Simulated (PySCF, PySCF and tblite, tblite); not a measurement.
# C₅H₇FO: telling isomers apart by computed NMR, part 2 of 4

PySCF and tblite. Atoms count from 0.

## 6. GFN2-xTB relaxation, isomer B, conformer 4

Job settings and geometry (Å):

```
{"job": {"xc": "GFN2-xTB", "basis": "xTB", "kind": "relax"}, "charge": 0, "multiplicity": 1}
C     -2.190300     0.007600     0.013100
C     -1.200900     1.061500    -0.403400
O     -1.536300     2.184100    -0.725400
C      0.254700     0.735000    -0.403800
C      0.773700    -0.463500    -0.046600
C      2.235200    -0.762500    -0.068700
F      2.970400     0.317900    -0.466900
H     -2.140000    -0.841200    -0.659000
H     -3.201500     0.429900    -0.045700
H     -2.024700    -0.301400     1.051000
H      0.893200     1.548200    -0.706500
H      0.135800    -1.288600     0.257200
H      2.448200    -1.582300    -0.745300
H      2.581800    -1.045100     0.932500
```

Log:

```text
step      E/eV     max force
  0    -626.61088    1.526
  1    -626.63522    1.118
  2    -626.64809    0.243
  3    -626.65087    0.139
  4    -626.65400    0.172
  5    -626.65489    0.168
  6    -626.65581    0.069
  7    -626.65638    0.049
  8    -626.65669    0.039
  9    -626.65669    0.039
 10    -626.65680    0.034
 11    -626.65703    0.040
 12    -626.65716    0.052
 13    -626.65736    0.042
 14    -626.65751    0.049
 15    -626.65762    0.034
 16    -626.65778    0.030
 17    -626.65796    0.039
 18    -626.65808    0.028
 19    -626.65817    0.027
 20    -626.65824    0.026
 21    -626.65830    0.020
 22    -626.65836    0.022
 23    -626.65841    0.022
 24    -626.65847    0.024
 25    -626.65852    0.022
 26    -626.65856    0.020
 27    -626.65859    0.014
 28    -626.65861    0.014
 29    -626.65863    0.015
 30    -626.65866    0.017
 31    -626.65868    0.018
 32    -626.65870    0.016
 33    -626.65872    0.011
 34    -626.65873    0.008
 35    -626.65874    0.006
 36    -626.65874    0.005
 37    -626.65875    0.004
```

The energy fell by 0.048 eV, and the atoms moved 0.03 Å (root mean square).

## 7. Shieldings, isomer B, conformer 1: CAM-B3LYP/pcSseg-1 in methanol

Job settings and geometry (Å):

```
{"job": {"xc": "CAM-B3LYP", "basis": "pcSseg-1", "solvent": "methanol", "kind": "nmr", "pop": false}, "charge": 0, "multiplicity": 1}
C     -2.472044    -0.299731     0.232757
C     -1.299590     0.184314    -0.580285
O     -1.419752     0.737228    -1.649658
C      0.016755    -0.073484     0.041435
C      1.143287     0.317988    -0.548014
C      2.515265     0.113346    -0.010190
F      2.510442    -0.548042     1.191059
H     -3.404451    -0.075263    -0.277626
H     -2.462279     0.182656     1.208312
H     -2.388732    -1.373711     0.387896
H      0.031475    -0.587955     0.990833
H      1.095556     0.832473    -1.498888
H      3.014307     1.076525     0.157338
H      3.119084    -0.486816    -0.702884
```

Log:

```text
coarse grid: 11944 points
cycle   1  E = -369.3745931903  dE =  1.078e+00  |g| = 9.247e-01  |ddm| = 3.262e+00
cycle   2  E = -369.2059167551  dE =  1.687e-01  |g| = 1.388e+00  |ddm| = 2.153e+00
cycle   3  E = -369.5318554201  dE = -3.259e-01  |g| = 1.086e-01  |ddm| = 1.456e+00
cycle   4  E = -369.5337735728  dE = -1.918e-03  |g| = 6.022e-02  |ddm| = 1.037e-01
cycle   5  E = -369.5343963046  dE = -6.227e-04  |g| = 1.302e-02  |ddm| = 5.055e-02
cycle   6  E = -369.5344309238  dE = -3.462e-05  |g| = 4.163e-03  |ddm| = 1.355e-02
cycle   7  E = -369.5344360868  dE = -5.163e-06  |g| = 1.123e-03  |ddm| = 6.411e-03
final grid: 116456 points
cycle   8  E = -369.6064304964  dE = -2.767e-05  |g| = 5.116e-03  |ddm| = 1.547e-02
cycle   9  E = -369.6064287025  dE =  1.794e-06  |g| = 6.400e-03  |ddm| = 7.478e-03
cycle  10  E = -369.6064356669  dE = -6.964e-06  |g| = 7.746e-04  |ddm| = 4.749e-03
cycle  11  E = -369.6064357711  dE = -1.042e-07  |g| = 2.271e-04  |ddm| = 6.397e-04
cycle  12  E = -369.6064357801  dE = -9.079e-09  |g| = 1.080e-04  |ddm| = 3.245e-04
cycle  13  E = -369.6064357825  dE = -2.381e-09  |g| = 1.727e-05  |ddm| = 9.379e-05
cycle  14  E = -369.6064357827  dE = -1.879e-10  |g| = 8.646e-06  |ddm| = 4.918e-05
converged SCF energy = -369.6064357827

GIAO shielding tensors (ppm)
atom      isotropic    diamagn.    paramagn.     s11        s22        s33       span
  0 C      150.314     250.391    -100.076    130.043    131.682    189.218     59.175
  1 C      -24.157     247.665    -271.822   -109.889    -66.752    104.169    214.058
  2 O     -239.346     404.861    -644.207   -748.064   -340.602    370.629   1118.693
  3 C       53.285     259.659    -206.375    -57.610     67.176    150.289    207.899
  4 C       27.127     258.805    -231.678    -91.918     20.913    152.387    244.305
  5 C       96.477     238.122    -141.646     66.959     73.609    148.862     81.903
  6 F      440.116     477.529     -37.413    409.400    444.418    466.529     57.129
  7 H       29.828      27.685       2.142     26.453     28.369     34.661      8.208
  8 H       29.105      29.466      -0.360     26.103     28.698     32.515      6.412
  9 H       29.105      29.330      -0.226     26.097     28.667     32.550      6.453
 10 H       25.043      34.946      -9.902     20.475     23.380     31.275     10.800
 11 H       24.418      33.066      -8.648     22.490     23.502     27.262      4.772
 12 H       25.944      26.242      -0.299     21.700     25.677     30.454      8.754
 13 H       25.946      26.150      -0.204     21.680     25.681     30.477      8.797
```

It took 19 s on 1 thread of Arm Neoverse V1, shared host.

This run: HOMO -8.96 eV, LUMO -0.34 eV; dipole 2.09 D.

## 8. Shieldings, isomer B, conformer 2: CAM-B3LYP/pcSseg-1 in methanol

Job settings and geometry (Å):

```
{"job": {"xc": "CAM-B3LYP", "basis": "pcSseg-1", "solvent": "methanol", "kind": "nmr", "pop": false}, "charge": 0, "multiplicity": 1}
C     -2.518775     0.080618     0.127927
C     -1.166659     0.189251     0.785670
O     -1.020553     0.285867     1.981508
C     -0.028746     0.173025    -0.160120
C      1.220387     0.351356     0.261398
C      2.425416     0.320840    -0.613151
F      3.439790     1.074246    -0.080008
H     -2.660251     0.920651    -0.549594
H     -3.303663     0.082923     0.878958
H     -2.571587    -0.836812    -0.454873
H     -0.255812     0.013075    -1.204745
H      1.405046     0.520797     1.314538
H      2.222957     0.715171    -1.615106
H      2.811771    -0.704928    -0.694568
```

Log:

```text
coarse grid: 11944 points
cycle   1  E = -369.3712818206  dE =  1.076e+00  |g| = 9.254e-01  |ddm| = 3.253e+00
cycle   2  E = -369.2008860508  dE =  1.704e-01  |g| = 1.391e+00  |ddm| = 2.175e+00
cycle   3  E = -369.5281449773  dE = -3.273e-01  |g| = 1.096e-01  |ddm| = 1.479e+00
cycle   4  E = -369.5300791195  dE = -1.934e-03  |g| = 5.958e-02  |ddm| = 1.020e-01
cycle   5  E = -369.5306831155  dE = -6.040e-04  |g| = 1.269e-02  |ddm| = 4.886e-02
cycle   6  E = -369.5307162004  dE = -3.308e-05  |g| = 4.064e-03  |ddm| = 1.388e-02
cycle   7  E = -369.5307210571  dE = -4.857e-06  |g| = 1.111e-03  |ddm| = 6.106e-03
final grid: 116456 points
cycle   8  E = -369.6027670658  dE = -2.881e-05  |g| = 5.114e-03  |ddm| = 1.931e-02
cycle   9  E = -369.6027652458  dE =  1.820e-06  |g| = 6.397e-03  |ddm| = 8.075e-03
cycle  10  E = -369.6027721418  dE = -6.896e-06  |g| = 7.686e-04  |ddm| = 4.760e-03
cycle  11  E = -369.6027722424  dE = -1.007e-07  |g| = 2.310e-04  |ddm| = 6.759e-04
cycle  12  E = -369.6027722512  dE = -8.733e-09  |g| = 1.024e-04  |ddm| = 2.999e-04
cycle  13  E = -369.6027722532  dE = -2.059e-09  |g| = 1.496e-05  |ddm| = 8.100e-05
cycle  14  E = -369.6027722533  dE = -1.202e-10  |g| = 7.947e-06  |ddm| = 3.951e-05
converged SCF energy = -369.6027722533

GIAO shielding tensors (ppm)
atom      isotropic    diamagn.    paramagn.     s11        s22        s33       span
  0 C      150.127     250.463    -100.336    129.468    131.630    189.282     59.813
  1 C      -24.383     247.750    -272.134   -110.031    -67.093    103.973    214.004
  2 O     -244.585     405.122    -649.707   -761.843   -342.178    370.268   1132.111
  3 C       50.440     260.748    -210.308    -59.654     69.246    141.728    201.381
  4 C       26.689     255.320    -228.631    -86.126     17.984    148.210    234.335
  5 C       96.430     243.649    -147.218     62.224     77.431    149.636     87.411
  6 F      435.405     469.395     -33.990    398.430    427.163    480.624     82.194
  7 H       29.120      29.065       0.055     26.264     28.561     32.535      6.271
  8 H       29.823      27.723       2.100     26.473     28.404     34.593      8.120
  9 H       29.168      29.632      -0.464     26.153     28.634     32.717      6.564
 10 H       25.222      35.169      -9.947     20.926     24.025     30.716      9.790
 11 H       24.228      32.614      -8.386     21.127     23.632     27.925      6.798
 12 H       26.003      28.577      -2.574     21.686     26.452     29.872      8.186
 13 H       25.850      27.850      -2.000     21.746     26.668     29.137      7.391
```

It took 19 s on 1 thread of Arm Neoverse V1, shared host.

Key values: HOMO -8.97 eV, LUMO -0.45 eV; dipole 5.03 D.

## 9. Shieldings, isomer B, conformer 3: CAM-B3LYP/pcSseg-1 in methanol

Job settings and geometry (Å):

```
{"job": {"xc": "CAM-B3LYP", "basis": "pcSseg-1", "solvent": "methanol", "kind": "nmr", "pop": false}, "charge": 0, "multiplicity": 1}
C     -1.835763     1.065675    -0.691601
C     -1.613583    -0.354293    -0.235738
O     -2.527605    -1.130526    -0.073738
C     -0.219742    -0.776723     0.015814
C      0.865575    -0.029791    -0.161843
C      2.254953    -0.517789     0.082351
F      3.121556     0.537094     0.216688
H     -1.433997     1.760722     0.041773
H     -2.901307     1.242064    -0.811225
H     -1.336059     1.234528    -1.642605
H     -0.128350    -1.796653     0.367832
H      0.807794     0.991051    -0.511638
H      2.616810    -1.110615    -0.768741
H      2.329040    -1.115216     0.997433
```

Log:

```text
coarse grid: 11944 points
cycle   1  E = -369.3695806935  dE =  1.076e+00  |g| = 9.256e-01  |ddm| = 3.276e+00
cycle   2  E = -369.2001734229  dE =  1.694e-01  |g| = 1.388e+00  |ddm| = 2.009e+00
cycle   3  E = -369.5269735977  dE = -3.268e-01  |g| = 1.087e-01  |ddm| = 1.353e+00
cycle   4  E = -369.5289206973  dE = -1.947e-03  |g| = 5.899e-02  |ddm| = 1.009e-01
cycle   5  E = -369.5295182595  dE = -5.976e-04  |g| = 1.283e-02  |ddm| = 4.826e-02
cycle   6  E = -369.5295514841  dE = -3.322e-05  |g| = 4.257e-03  |ddm| = 1.434e-02
cycle   7  E = -369.5295565968  dE = -5.113e-06  |g| = 1.153e-03  |ddm| = 5.941e-03
final grid: 116456 points
cycle   8  E = -369.6019095524  dE = -3.017e-05  |g| = 5.297e-03  |ddm| = 2.059e-02
cycle   9  E = -369.6019074557  dE =  2.097e-06  |g| = 6.670e-03  |ddm| = 8.178e-03
cycle  10  E = -369.6019150910  dE = -7.635e-06  |g| = 8.006e-04  |ddm| = 4.887e-03
cycle  11  E = -369.6019152007  dE = -1.097e-07  |g| = 2.417e-04  |ddm| = 6.385e-04
cycle  12  E = -369.6019152104  dE = -9.673e-09  |g| = 1.060e-04  |ddm| = 2.945e-04
cycle  13  E = -369.6019152125  dE = -2.168e-09  |g| = 1.675e-05  |ddm| = 8.420e-05
cycle  14  E = -369.6019152127  dE = -1.255e-10  |g| = 7.804e-06  |ddm| = 3.896e-05
converged SCF energy = -369.6019152127

GIAO shielding tensors (ppm)
atom      isotropic    diamagn.    paramagn.     s11        s22        s33       span
  0 C      156.757     251.024     -94.267    138.264    142.904    189.103     50.838
  1 C      -26.086     248.981    -275.067   -109.610    -69.683    101.036    210.645
  2 O     -292.412     401.747    -694.159   -841.344   -358.755    322.862   1164.206
  3 C       46.538     257.498    -210.960    -49.173     56.200    132.586    181.760
  4 C       21.650     257.209    -235.559    -94.643     22.693    136.900    231.543
  5 C       96.977     241.891    -144.914     62.976     76.360    151.596     88.620
  6 F      433.570     471.481     -37.911    391.744    426.216    482.751     91.007
  7 H       28.964      30.663      -1.699     25.347     29.366     32.179      6.833
  8 H       29.849      27.650       2.199     26.539     28.376     34.632      8.093
  9 H       28.959      29.948      -0.989     25.320     29.247     32.309      6.990
 10 H       25.780      33.455      -7.675     23.337     24.260     29.742      6.405
 11 H       24.314      33.608      -9.295     20.566     23.742     28.632      8.067
 12 H       25.804      27.172      -1.368     21.774     26.312     29.325      7.551
 13 H       25.966      28.066      -2.100     21.874     26.296     29.727      7.853
```

It took 19 s on 1 thread of Arm Neoverse V1, shared host.

This run: HOMO -8.97 eV, LUMO -0.46 eV; dipole 2.73 D.

## 10. Shieldings, isomer B, conformer 4: CAM-B3LYP/pcSseg-1 in methanol

Job settings and geometry (Å):

```
{"job": {"xc": "CAM-B3LYP", "basis": "pcSseg-1", "solvent": "methanol", "kind": "nmr", "pop": false}, "charge": 0, "multiplicity": 1}
C     -2.174793     0.011780     0.012290
C     -1.196785     1.084504    -0.402496
O     -1.559583     2.191313    -0.728726
C      0.238101     0.733632    -0.396900
C      0.750963    -0.444694    -0.056599
C      2.209151    -0.761315    -0.063588
F      2.975944     0.299152    -0.462184
H     -2.090252    -0.847728    -0.648602
H     -3.184935     0.408718    -0.041669
H     -1.968530    -0.309121     1.030731
H      0.893960     1.537849    -0.704046
H      0.134871    -1.275684     0.256663
H      2.422207    -1.587569    -0.754922
H      2.549003    -1.041311     0.942474
```

Log:

```text
coarse grid: 11944 points
cycle   1  E = -369.3734740749  dE =  1.080e+00  |g| = 9.235e-01  |ddm| = 3.279e+00
cycle   2  E = -369.2050821208  dE =  1.684e-01  |g| = 1.386e+00  |ddm| = 2.020e+00
cycle   3  E = -369.5308598121  dE = -3.258e-01  |g| = 1.069e-01  |ddm| = 1.358e+00
cycle   4  E = -369.5327628952  dE = -1.903e-03  |g| = 5.923e-02  |ddm| = 1.021e-01
cycle   5  E = -369.5333731274  dE = -6.102e-04  |g| = 1.305e-02  |ddm| = 5.144e-02
cycle   6  E = -369.5334070113  dE = -3.388e-05  |g| = 4.369e-03  |ddm| = 1.413e-02
cycle   7  E = -369.5334123733  dE = -5.362e-06  |g| = 1.151e-03  |ddm| = 6.302e-03
final grid: 116456 points
cycle   8  E = -369.6054840387  dE = -2.959e-05  |g| = 5.322e-03  |ddm| = 1.972e-02
cycle   9  E = -369.6054819842  dE =  2.055e-06  |g| = 6.693e-03  |ddm| = 8.257e-03
cycle  10  E = -369.6054896648  dE = -7.681e-06  |g| = 8.039e-04  |ddm| = 4.901e-03
cycle  11  E = -369.6054897766  dE = -1.118e-07  |g| = 2.412e-04  |ddm| = 6.515e-04
cycle  12  E = -369.6054897865  dE = -9.886e-09  |g| = 1.083e-04  |ddm| = 3.127e-04
cycle  13  E = -369.6054897888  dE = -2.337e-09  |g| = 1.791e-05  |ddm| = 9.182e-05
cycle  14  E = -369.6054897890  dE = -1.684e-10  |g| = 8.331e-06  |ddm| = 4.403e-05
converged SCF energy = -369.6054897890

GIAO shielding tensors (ppm)
atom      isotropic    diamagn.    paramagn.     s11        s22        s33       span
  0 C      156.222     250.983     -94.761    137.966    141.608    189.092     51.126
  1 C      -25.699     248.906    -274.605   -108.314    -69.938    101.155    209.469
  2 O     -289.290     401.595    -690.885   -838.304   -353.538    323.972   1162.276
  3 C       49.241     256.362    -207.122    -45.995     53.706    140.010    186.005
  4 C       23.883     260.144    -236.261    -97.578     24.080    145.147    242.725
  5 C       97.580     239.322    -141.742     70.028     74.565    148.148     78.120
  6 F      440.252     474.726     -34.474    407.687    445.140    467.930     60.244
  7 H       28.981      30.262      -1.282     25.366     29.274     32.302      6.935
  8 H       29.858      27.818       2.040     26.576     28.398     34.600      8.024
  9 H       28.980      30.658      -1.678     25.369     29.263     32.308      6.940
 10 H       25.550      33.227      -7.677     22.869     23.469     30.312      7.443
 11 H       24.572      34.343      -9.771     21.977     23.844     27.895      5.918
 12 H       25.976      26.555      -0.579     21.779     25.794     30.354      8.576
 13 H       25.976      26.823      -0.847     21.780     25.794     30.354      8.574
```

Run time: 19 s. Hardware: 1 thread of Arm Neoverse V1, shared host.

In short: HOMO -8.95 eV, LUMO -0.35 eV; dipole 6.32 D.

## 11. Boltzmann average, isomer B: properties at CAM-B3LYP/pcSseg-1 in methanol

Job settings and geometry (Å):

```
{"job": {"study": "conf", "smiles": "CC(=O)/C=C/CF", "search": {"seed": 7299, "n_embed": 90, "ff_keep": 18, "window": 2.5, "nmax": 6, "temps": [250, 298.15, 350], "t_ref": 298.15, "order": 0.002}, "level": {"nmr": {"xc": "CAM-B3LYP", "basis": "pcSseg-1", "solvent": "methanol"}}, "kind": "conf"}, "charge": 0, "multiplicity": 1}
C     -2.472044    -0.299731     0.232757
C     -1.299590     0.184314    -0.580285
O     -1.419752     0.737228    -1.649658
C      0.016755    -0.073484     0.041435
C      1.143287     0.317988    -0.548014
C      2.515265     0.113346    -0.010190
F      2.510442    -0.548042     1.191059
H     -3.404451    -0.075263    -0.277626
H     -2.462279     0.182656     1.208312
H     -2.388732    -1.373711     0.387896
H      0.031475    -0.587955     0.990833
H      1.095556     0.832473    -1.498888
H      3.014307     1.076525     0.157338
H      3.119084    -0.486816    -0.702884
```

Log:

```text
conformer  sym    E(xTB)   E(DFT)   G(298.15 K)  weight  dipole/D
    1     Cs      0.000    0.000    0.000   0.6988    2.086
    2     C1      1.259    2.324    1.634   0.0443    5.029
    3     C1      1.986    2.712    2.150   0.0186    2.731
    4     Cs      1.954    0.448    0.637   0.2383    6.321

mean shielding (ppm) by class
class atoms           250 K   298.15 K      350 K
  0 C  0            151.624    151.833    152.014
  1 C  1            -24.508     -24.57    -24.628
  2 O  2           -250.569   -252.464    -254.15
  3 C  3             52.299      52.07     51.834
  4 C  4             26.379     26.233     26.092
  5 C  5             96.715     96.747      96.77
  6 F  6             439.98    439.818    439.601
  7 H  7,8,9          29.33     29.328     29.326
  8 H  10            25.162     25.186     25.209
  9 H  11            24.446     24.445      24.44
 10 H  12,13         25.951      25.95     25.949
```

The search (ETKDG and KDG, MMFF94s, GFN2-xTB) embedded 90 structures, kept 4 distinct ones after the force field and 4 after xTB; 4 were carried on (window 2.5 kcal/mol at the search's own energies). Energies: CAM-B3LYP/pcSseg-1 in methanol with D3(BJ).

The conformers at 298 K:

| no. | group | mirror pair | ΔE xTB | ΔE DFT | ΔG | weight (%) | μ (D) | O2–C1–C3–C4 (°) | C3–C4–C5–F6 (°) | A, B, C (GHz) |
| --- | --- | --- | --- | --- | --- | --- | --- | --- | --- | --- |
| 1 | Cs | no | 0.00 | 0.00 | 0.00 | 69.9 | 2.09 | 1 | 0 | 6.48, 1.25, 1.06 |
| 2 | C1 | yes | 1.26 | 2.32 | 1.63 | 4.4 | 5.03 | -4 | 154 | 8.11, 1.07, 0.97 |
| 3 | C1 | yes | 1.99 | 2.71 | 2.15 | 1.9 | 2.73 | 178 | -162 | 7.53, 1.09, 0.96 |
| 4 | Cs | no | 1.95 | 0.45 | 0.64 | 23.8 | 6.32 | 180 | 0 | 6.39, 1.25, 1.06 |

Energies in kcal/mol. ΔG holds xTB vibrations and rotation, symmetry numbers and mirror pairs.

Weights (%) by temperature:

| no. | 250 K | 298 K | 350 K |
| --- | --- | --- | --- |
| 1 | 75.5 | 69.9 | 64.2 |
| 4 | 21.3 | 23.8 | 25.4 |
| 2 | 2.3 | 4.4 | 7.1 |
| 3 | 0.8 | 1.9 | 3.3 |

How the weights hang on the way they are made:

| scheme | 1 | 4 | 2 | 3 | mean μ (D) |
| --- | --- | --- | --- | --- | --- |
| DFT free energy | 70 | 24 | 4 | 2 | 3.24 |
| DFT energy, symmetry counted | 65 | 31 | 3 | 1 | 3.47 |
| DFT energy alone | 67 | 31 | 1 | 1 | 3.46 |
| xTB energy, symmetry counted | 74 | 3 | 18 | 5 | 2.76 |
| xTB free energy | 67 | 2 | 26 | 6 | 2.95 |
| lowest conformer only | 100 | 0 | 0 | 0 | 2.09 |
| equal weights | 25 | 25 | 25 | 25 | 4.04 |
| conformers found from three starts alone | 75 | 25 | 0 | 0 | 3.16 |

Shifts against references run at the same level (¹³C TMS 186.0, ¹H TMS 31.76 ppm of shielding), by class of atoms, at 298 K:

| atoms | environment | no. 1 | no. 4 | no. 2 | average |
| --- | --- | --- | --- | --- | --- |
| C1 | ketone carbonyl carbon | 210.2 | 211.7 | 210.4 | 210.6 |
| C4 | β carbon of a C=C–C=O unit | 158.9 | 162.1 | 159.3 | 159.8 |
| C3 | α carbon of a C=C–C=O unit | 132.7 | 136.8 | 135.6 | 133.9 |
| C5 | allylic sp3 CH2 bonded to F | 89.5 | 88.4 | 89.6 | 89.3 |
| C0 | methyl carbon α to a carbonyl | 35.7 | 29.8 | 35.9 | 34.2 |
| H11 | hydrogen on a β carbon of a C=C–C=O unit | 7.34 | 7.18 | 7.53 | 7.31 |
| H10 | hydrogen on an α carbon of a C=C–C=O unit | 6.71 | 6.21 | 6.53 | 6.57 |
| H12, H13 | hydrogen on an allylic sp3 CH2 bonded to F | 5.81 | 5.78 | 5.83 | 5.81 |
| H7, H8, H9 | hydrogen on a methyl carbon α to a carbonyl | 2.41 | 2.48 | 2.39 | 2.43 |
| O2 | ketone oxygen | -239.3 (σ) | -289.3 (σ) | -244.6 (σ) | -252.5 (σ) |
| F6 | fluorine on an sp3 carbon | 440.1 (σ) | 440.3 (σ) | 435.4 (σ) | 439.8 (σ) |

Effective distances for nuclear Overhauser effects, ⟨r⁻⁶⟩^(−1/6) over all pairs of two classes (Å): H11···H12 2.55; H7···H10 2.89; H10···H11 3.06; H7···H11 3.21; H10···H12 3.41.

(Continued in part 3 of 4.)
